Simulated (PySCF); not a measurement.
# C4H6AsBO: a tour of settings, part 2 of 2

PySCF 2.14.0. Atoms count from 0. The steps go on from the part before.

## Step 4: J couplings: mPW1PW91/pcSseg-1

The job: settings as JSON, then the geometry in Å.

```
{"job": {"kind": "j", "xc": "mPW1PW91", "basis": "pcSseg-1"}, "charge": 0, "multiplicity": 1}
As    -2.752815     0.720874     0.448772
B     -1.485556    -0.471963    -0.524853
C     -0.004074    -0.178602    -0.325232
C      1.166255    -0.740762    -0.801662
C      2.234928    -0.008493    -0.256589
C      1.659635     0.960477     0.518430
O      0.335330     0.867700     0.488551
H     -2.161568     0.473054     1.801302
H     -3.802490    -0.326130     0.699331
H     -1.802476    -1.286261    -1.305658
H      1.233777    -1.580756    -1.464220
H      3.282592    -0.170709    -0.409839
H      2.092075     1.742057     1.113938
```

With the program's defaults for keys left out, this is: mPW1PW91/pcSseg-1 indirect spin-spin coupling, non-relativistic, gas phase.

What it wrote:

```text
coarse grid: 53248 points
cycle   1  E = -2491.7522692591  dE =  3.660e-01  |g| = 7.733e-01  |ddm| = 3.466e+00
cycle   2  E = -2491.7258107202  dE =  2.646e-02  |g| = 7.325e-01  |ddm| = 8.196e-01
cycle   3  E = -2491.7931692040  dE = -6.736e-02  |g| = 2.516e-01  |ddm| = 5.919e-01
cycle   4  E = -2491.8051621611  dE = -1.199e-02  |g| = 6.963e-02  |ddm| = 1.994e-01
cycle   5  E = -2491.8060704090  dE = -9.082e-04  |g| = 1.896e-02  |ddm| = 7.085e-02
cycle   6  E = -2491.8061654651  dE = -9.506e-05  |g| = 4.862e-03  |ddm| = 2.097e-02
cycle   7  E = -2491.8061702182  dE = -4.753e-06  |g| = 1.688e-03  |ddm| = 5.356e-03
final grid: 112560 points
cycle   8  E = -2491.8062015476  dE =  1.320e-06  |g| = 2.834e-03  |ddm| = 4.219e-03
cycle   9  E = -2491.8061969799  dE =  4.568e-06  |g| = 5.077e-03  |ddm| = 6.673e-03
cycle  10  E = -2491.8062036192  dE = -6.639e-06  |g| = 2.244e-04  |ddm| = 4.263e-03
cycle  11  E = -2491.8062036314  dE = -1.217e-08  |g| = 2.541e-05  |ddm| = 2.604e-04
cycle  12  E = -2491.8062036315  dE = -1.523e-10  |g| = 5.759e-06  |ddm| = 3.253e-05
converged SCF energy = -2491.8062036315

Indirect spin-spin couplings (Hz)
  i      j    bonds     total        FC       PSO       DSO        SD
  1 B    2 C    1     90.148    92.359    -2.702     0.401     0.091
  1 B    3 C    2     10.300     8.746     0.790     0.008     0.756
  1 B    4 C    3      1.679     1.605     0.221    -0.077    -0.070
  1 B    5 C    3      5.108     3.895     0.572    -0.101     0.741
  1 B    6 O    2     -9.693    -9.293    -0.307    -0.041    -0.053
  1 B    7 H    2     -4.455    -3.979    -0.383    -0.147     0.055
  1 B    8 H    2     -4.688    -4.106    -0.409    -0.204     0.031
  1 B    9 H    1    143.605   143.725    -1.586     1.126     0.340
  1 B   10 H    3      0.432     0.195     0.174     0.046     0.019
  1 B   11 H    4      0.302     0.298     0.401    -0.382    -0.015
  1 B   12 H    4     -0.295    -0.361     0.485    -0.431     0.012
  2 C    3 C    1     78.194    85.455    -7.555     0.295         -
  2 C    4 C    2     -1.779    -1.600    -0.198     0.020         -
  2 C    5 C    2      2.282     3.122    -0.829    -0.011         -
  2 C    6 O    1     17.617    11.211     6.581    -0.175         -
  2 C    7 H    3      1.264     1.215    -0.195     0.244         -
  2 C    8 H    3      3.551     3.864     0.091    -0.404         -
  2 C    9 H    2      5.251     5.624    -0.568     0.195         -
  2 C   10 H    2      7.284     8.549    -1.011    -0.254         -
  2 C   11 H    3      5.388     5.577     0.339    -0.528         -
  2 C   12 H    3      4.246     4.547     0.338    -0.639         -
  3 C    4 C    1     73.413    78.766    -5.599     0.245         -
  3 C    5 C    2     -2.965    -2.748    -0.227     0.010         -
  3 C    6 O    2      0.286    -1.454     1.737     0.002         -
  3 C    7 H    4      0.964     0.906     0.182    -0.123         -
  3 C    8 H    4      0.559     0.679     0.178    -0.297         -
  3 C    9 H    3      0.241     0.102     0.064     0.074         -
  3 C   10 H    1    169.613   168.635     0.064     0.914         -
  3 C   11 H    2     -0.503     0.451    -0.540    -0.414         -
  3 C   12 H    3      5.568     5.911     0.266    -0.610         -
  4 C    5 C    1     87.911    95.025    -7.375     0.261         -
  4 C    6 O    2      1.112    -0.348     1.447     0.012         -
  4 C    7 H    5     -0.520    -0.508     0.104    -0.115         -
  4 C    8 H    5     -0.211    -0.025     0.146    -0.332         -
  4 C    9 H    4      0.329     0.345     0.210    -0.227         -
  4 C   10 H    2      0.452     1.373    -0.524    -0.397         -
  4 C   11 H    1    167.199   165.797     0.506     0.896         -
  4 C   12 H    2      6.326     7.330    -0.506    -0.497         -
  5 C    6 O    1     12.669     3.919     8.897    -0.148         -
  5 C    7 H    5      1.143     1.054     0.102    -0.013         -
  5 C    8 H    5      0.361     0.606     0.196    -0.441         -
  5 C    9 H    4     -0.283    -0.285     0.327    -0.325         -
  5 C   10 H    3      6.999     7.284     0.296    -0.581         -
  5 C   11 H    2      4.893     6.172    -0.887    -0.392         -
  5 C   12 H    1    189.647   188.688    -0.077     1.036         -
  6 O    7 H    4     -0.899    -0.748     0.165    -0.316         -
  6 O    8 H    4     -1.855    -2.081    -0.070     0.297         -
  6 O    9 H    3     -7.550    -7.618    -0.077     0.145         -
  6 O   10 H    3     -2.069    -2.422     0.040     0.313         -
  6 O   11 H    3     -1.969    -2.338     0.041     0.329         -
  6 O   12 H    2    -13.515   -14.743     1.078     0.151         -
  7 H    8 H    2    -14.538   -14.181     0.542    -0.900         -
  7 H    9 H    3      2.792     3.939     0.854    -2.001         -
  7 H   10 H    5     -0.652    -0.544     0.662    -0.769         -
  7 H   12 H    6     -0.204    -0.538     0.225     0.110         -
  8 H    9 H    3      4.720     4.427    -0.094     0.388         -
  8 H   10 H    5     -0.655    -0.300     0.462    -0.818         -
  8 H   12 H    6     -1.134    -0.340     0.711    -1.505         -
  9 H   10 H    4      0.684     0.396    -0.431     0.719         -
  9 H   12 H    5      0.798     1.005     1.129    -1.336         -
 10 H   11 H    3      2.706     2.930     0.804    -1.027         -
 10 H   12 H    4     -0.403    -0.000     1.867    -2.270         -
 11 H   12 H    3      1.396     1.679     0.894    -1.177         -
```

Wall time 56 s (1 thread of Arm Neoverse N1, shared host); peak memory 0.9 GiB.

This basis has no tight s functions, so the Fermi-contact terms are rough.

Beyond four bonds or across contacts, the largest of 1 Hz or more: C5–H7 1.1 Hz, H8–H12 -1.1 Hz.

Couplings of 1 Hz or more over one to four bonds, nine at most for each number, with means over like pairs (isotopes 11B, 13C, 1H, 17O):

| pair | bonds | J (Hz) | Fermi contact (Hz) | dihedral (°) |
| --- | --- | --- | --- | --- |
| C5–H12 | 1 | 189.6 | 188.7 | – |
| C3–H10 | 1 | 169.6 | 168.6 | – |
| C4–H11 | 1 | 167.2 | 165.8 | – |
| B1–H9 | 1 | 143.6 | 143.7 | – |
| B1–C2 | 1 | 90.1 | 92.4 | – |
| C4–C5 | 1 | 87.9 | 95.0 | – |
| C2–C3 | 1 | 78.2 | 85.5 | – |
| C3–C4 | 1 | 73.4 | 78.8 | – |
| C2–O6 | 1 | 17.6 | 11.2 | – |
| H7–H8 | 2 | -14.5 | -14.2 | – |
| O6–H12 | 2 | -13.5 | -14.7 | – |
| B1–C3 | 2 | 10.3 | 8.7 | – |
| B1–O6 | 2 | -9.7 | -9.3 | – |
| C2–H10 | 2 | 7.3 | 8.5 | – |
| C4–H12 | 2 | 6.3 | 7.3 | – |
| C2–H9 | 2 | 5.3 | 5.6 | – |
| C5–H11 | 2 | 4.9 | 6.2 | – |
| B1–H7 | 2 | -4.6 | -4.0 | – |
| O6–H9 | 3 | -7.5 | -7.6 | 173 |
| C5–H10 | 3 | 7.0 | 7.3 | 180 |
| C3–H12 | 3 | 5.6 | 5.9 | -180 |
| C2–H11 | 3 | 5.4 | 5.6 | 180 |
| B1–C5 | 3 | 5.1 | 3.9 | -179 |
| C2–H12 | 3 | 4.2 | 4.5 | 180 |
| H7–H9 | 3 | 3.8 | 4.2 | – |
| H10–H11 | 3 | 2.7 | 2.9 | 0 |
| C2–H7 | 3 | 2.4 | 2.5 | – |
| O6–H7 | 4 | -1.4 | -1.4 | – |

The spin-dipole term was solved for some atoms only; pairs without it lack that part.

The response was solved for the nuclei of B, C, H alone, so couplings that need other nuclei can be missing.

Quadrupole couplings from the field gradients of the same density:

| atom | isotope | eQq/h (MHz) | η |
| --- | --- | --- | --- |
| As0 | 75As | -162.3 | 0.53 |
| O6 | 17O | -8.268 | 0.11 |
| B1 | 11B | 4.737 | 0.22 |

Joined with the shifts from before (OLYP/pcSseg-0, unscaled), the couplings predict the line list below for 400 MHz. Couplings to quadrupolar nuclei are left out.

¹H NMR δ 8.66 (br, 1H), 7.71 (d, J = 1.4 Hz, 1H), 7.08 (d, J = 2.7 Hz, 1H), 6.55 (dd, J = 2.7, 1.4 Hz, 1H), 3.30 (m, 2H).

## Step 5: Shielding tensors: OPBE/cc-pVDZ

The job, as its differences from that of step 4:

```diff
@@ -1,2 +1,2 @@
-{"job": {"kind": "j", "xc": "mPW1PW91", "basis": "pcSseg-1"}, "charge": 0, "multiplicity": 1}
+{"job": {"kind": "nmr", "xc": "OPBE", "basis": "cc-pVDZ", "pop": true, "scf": {"conv": 1e-08}}, "charge": 0, "multiplicity": 1}
 As    -2.752815     0.720874     0.448772
```

With the program's defaults for keys left out, this is: GIAO OPBE/cc-pVDZ NMR shielding, non-relativistic, gas phase.

What it wrote:

```text
final grid: 112560 points
cycle   1  E = -2492.4174139875  dE =  2.876e-01  |g| = 4.589e-01  |ddm| = 7.528e+00
cycle   2  E = -2492.3195764657  dE =  9.784e-02  |g| = 7.979e-01  |ddm| = 2.278e+00
cycle   3  E = -2492.4635702083  dE = -1.440e-01  |g| = 2.157e-01  |ddm| = 1.321e+00
cycle   4  E = -2492.4742144117  dE = -1.064e-02  |g| = 7.229e-02  |ddm| = 4.025e-01
cycle   5  E = -2492.4756413345  dE = -1.427e-03  |g| = 2.164e-02  |ddm| = 1.451e-01
cycle   6  E = -2492.4757724812  dE = -1.311e-04  |g| = 7.122e-03  |ddm| = 4.679e-02
cycle   7  E = -2492.4757842565  dE = -1.178e-05  |g| = 3.602e-03  |ddm| = 1.513e-02
cycle   8  E = -2492.4757876898  dE = -3.433e-06  |g| = 1.078e-03  |ddm| = 6.677e-03
cycle   9  E = -2492.4757880003  dE = -3.105e-07  |g| = 2.202e-04  |ddm| = 2.004e-03
cycle  10  E = -2492.4757880147  dE = -1.442e-08  |g| = 5.685e-05  |ddm| = 5.438e-04
cycle  11  E = -2492.4757880153  dE = -6.430e-10  |g| = 3.893e-05  |ddm| = 1.625e-04
converged SCF energy = -2492.4757880153

GIAO shielding tensors (ppm)
atom      isotropic    diamagn.    paramagn.     s11        s22        s33       span
  0 As    1901.420    2875.766    -974.346   1802.298   1877.860   2024.101    221.804
  1 B       43.153     200.984    -157.831    -48.373     42.790    135.041    183.414
  2 C       38.752     252.845    -214.093    -40.731     42.479    114.509    155.240
  3 C       74.840     254.025    -179.184      1.855     56.199    166.467    164.611
  4 C       87.952     254.093    -166.141     13.006     80.705    170.144    157.138
  5 C       55.552     254.128    -198.577    -20.687     63.857    123.485    144.173
  6 O       40.583     392.809    -352.226   -109.120    -23.870    254.738    363.858
  7 H       28.335      30.067      -1.732     20.470     25.297     39.237     18.767
  8 H       28.739      28.214       0.526     21.708     23.751     40.759     19.051
  9 H       23.247      31.120      -7.873     16.276     24.783     28.681     12.404
 10 H       24.501      32.920      -8.419     22.641     23.986     26.876      4.235
 11 H       25.002      31.446      -6.445     23.251     25.315     26.438      3.187
 12 H       23.917      31.124      -7.208     21.250     24.402     26.097      4.847
```

It took 45 s on 1 thread of Arm Neoverse N1, shared host; peak memory 0.81 GiB.

In short: δ C2 159.3, C5 142.5, C3 123.2, C4 110.1, H9 8.45, H12 7.78 ppm.

## Step 6: NMR shieldings: PBE0/6-31G

The job, as its differences from that of step 5:

```diff
@@ -1,2 +1,2 @@
-{"job": {"kind": "nmr", "xc": "OPBE", "basis": "cc-pVDZ", "pop": true, "scf": {"conv": 1e-08}}, "charge": 0, "multiplicity": 1}
+{"job": {"kind": "nmr", "xc": "PBE0", "basis": "6-31G", "pop": false, "grid": 1, "scf": {"guess": "sap"}}, "charge": 0, "multiplicity": 1}
 As    -2.752815     0.720874     0.448772
```

Method: GIAO PBE0/6-31G NMR shielding, non-relativistic, gas phase.

What it wrote:

```text
final grid: 53248 points
cycle   1  E = -2412.5645057680  dE =  7.111e+01  |g| = 7.868e+00  |ddm| = 1.343e+02
cycle   2  E = -2120.9635040336  dE =  2.916e+02  |g| = 1.087e+01  |ddm| = 1.550e+02
cycle   3  E = -2473.5420120317  dE = -3.526e+02  |g| = 1.010e+01  |ddm| = 8.019e+01
cycle   4  E = -2484.8428962637  dE = -1.130e+01  |g| = 6.976e+00  |ddm| = 9.544e+00
cycle   5  E = -2473.2172552207  dE =  1.163e+01  |g| = 7.237e+00  |ddm| = 7.196e+00
cycle   6  E = -2486.4943103280  dE = -1.328e+01  |g| = 5.855e+00  |ddm| = 7.079e+00
cycle   7  E = -2485.1092943101  dE =  1.385e+00  |g| = 4.906e+00  |ddm| = 5.118e+00
cycle   8  E = -2488.9947725838  dE = -3.885e+00  |g| = 3.715e+00  |ddm| = 4.658e+00
cycle   9  E = -2490.1622832557  dE = -1.168e+00  |g| = 2.346e+00  |ddm| = 2.880e+00
cycle  10  E = -2490.7497442314  dE = -5.875e-01  |g| = 9.823e-01  |ddm| = 1.988e+00
cycle  11  E = -2490.8887293945  dE = -1.390e-01  |g| = 3.520e-01  |ddm| = 1.406e+00
cycle  12  E = -2490.9309389438  dE = -4.221e-02  |g| = 7.786e-02  |ddm| = 6.650e-01
cycle  13  E = -2490.9326311635  dE = -1.692e-03  |g| = 2.216e-02  |ddm| = 1.173e-01
cycle  14  E = -2490.9327526512  dE = -1.215e-04  |g| = 1.241e-02  |ddm| = 5.212e-02
cycle  15  E = -2490.9328037557  dE = -5.110e-05  |g| = 1.896e-03  |ddm| = 1.916e-02
cycle  16  E = -2490.9328046633  dE = -9.075e-07  |g| = 6.288e-04  |ddm| = 3.049e-03
cycle  17  E = -2490.9328047440  dE = -8.074e-08  |g| = 2.641e-04  |ddm| = 7.570e-04
cycle  18  E = -2490.9328047625  dE = -1.855e-08  |g| = 6.304e-05  |ddm| = 2.985e-04
cycle  19  E = -2490.9328047634  dE = -8.495e-10  |g| = 2.960e-05  |ddm| = 1.118e-04
converged SCF energy = -2490.9328047634

GIAO shielding tensors (ppm)
atom      isotropic    diamagn.    paramagn.     s11        s22        s33       span
  0 As    2036.120    2871.458    -835.339   1969.183   2008.266   2130.909    161.726
  1 B       42.571     201.689    -159.118    -51.770     42.020    137.463    189.232
  2 C       37.718     252.352    -214.635    -46.040     43.806    115.386    161.426
  3 C       74.400     263.878    -189.478      1.637     52.528    169.036    167.399
  4 C       88.609     263.280    -174.671     13.610     79.427    172.790    159.180
  5 C       53.753     258.878    -205.125    -23.350     58.745    125.863    149.213
  6 O       31.885     405.742    -373.858   -122.274    -35.820    253.748    376.022
  7 H       29.507      30.635      -1.128     21.634     26.483     40.402     18.768
  8 H       29.983      29.648       0.336     23.009     24.811     42.130     19.121
  9 H       24.172      31.578      -7.406     17.243     26.007     29.266     12.024
 10 H       25.699      31.274      -5.575     23.887     25.880     27.330      3.442
 11 H       26.196      28.902      -2.706     24.521     26.571     27.496      2.976
 12 H       24.944      29.514      -4.570     22.719     25.674     26.440      3.721
```

Wall time 13 s (1 thread of Arm Neoverse N1, shared host); peak memory 0.68 GiB.

In short: δ C2 164.0, C5 148.0, C3 127.3, C4 113.1, H9 8.90, H12 8.13 ppm.

## Step 7: Run by run: NMR shifts

Shifts (ppm) of some atoms, chosen among heavy atoms and hydrogens apart, with basis size and wall time:

| run | C2 | C5 | C3 | C4 | H9 | H12 | O6 | functions | time |
| --- | --- | --- | --- | --- | --- | --- | --- | --- | --- |
| OLYP/pcSseg-0 | 173.0 | 156.6 | 132.9 | 119.4 | 8.66 | 7.71 | 325.7 | 91 | 22 s |
| OPBE/cc-pVDZ | 159.3 | 142.5 | 123.2 | 110.1 | 8.45 | 7.78 | 300.8 | 141 | 45 s |
| PBE0/6-31G | 164.0 | 148.0 | 127.3 | 113.1 | 8.90 | 8.13 | 289.2 | 93 | 13 s |

## Step 8: Summary of results

The summary covers parts 1 to 2.

| quantity | value |
| --- | --- |
| lowest singlet (B3LYP/def2-SVPD) | 3.97 eV (313 nm), f = 0.157 |
| brightest single state of those computed | state 2, 4.95 eV, f = 0.373 |
| lowest triplet | 2.99 eV |
| ¹³C shifts against TMS (OLYP/pcSseg-0) | 173.0, 156.6, 132.9, 119.4 ppm |
| ¹H shifts against TMS (OLYP/pcSseg-0, means over atoms taken as alike) | 8.66, 7.71, 7.08, 6.55, 3.30 ppm |
| ¹⁷O shifts against H2O (OLYP/pcSseg-0) | 325.7 ppm |
| shieldings of As, B (OLYP/pcSseg-0) | As0 1858.8, B1 25.7 ppm |
| largest coupling of the table (mPW1PW91/pcSseg-1) | ¹J(C,H) C5–H12, 189.6 Hz |
| range of the shift of O6 | 289.2 to 325.7 ppm |

What this shows: Single values in the summary come from the first sound run of each kind (B3LYP/def2-SVPD; OLYP/pcSseg-0; mPW1PW91/pcSseg-1), which need not be the best level. The first singlet state (HOMO→LUMO 0.79, HOMO−1→LUMO 0.17) lies at 3.97 eV and is bright; of the 12 states computed, the strongest absorption comes from state 2 at 4.95 eV. The lowest triplet lies 0.98 eV below the lowest singlet. At OLYP/pcSseg-0: Shielding is most anisotropic at O6 (span 427 ppm, paramagnetic term -401 ppm). NICS(1)zz of -24 ppm above the planar ring from C2 marks a diatropic (aromatic) ring current. In the run at mPW1PW91/pcSseg-1, the largest coupling of the table is C5–H12, 189.6 Hz, of which the Fermi-contact term gives 188.7 Hz. Couplings across rotatable bonds belong to this one conformer; where others are populated, the observed values are averages. Among the atoms with a shift in every run: In ppm, O6 moves most: its shift spreads over 36.5 ppm, from 289.2 (PBE0/6-31G) to 325.7 (OLYP/pcSseg-0). Part of that comes from the computed reference. Spin-orbit coupling is left out, which matters for shieldings and couplings at and beside the heavy atoms. Couplings from bases without tight functions are rough.
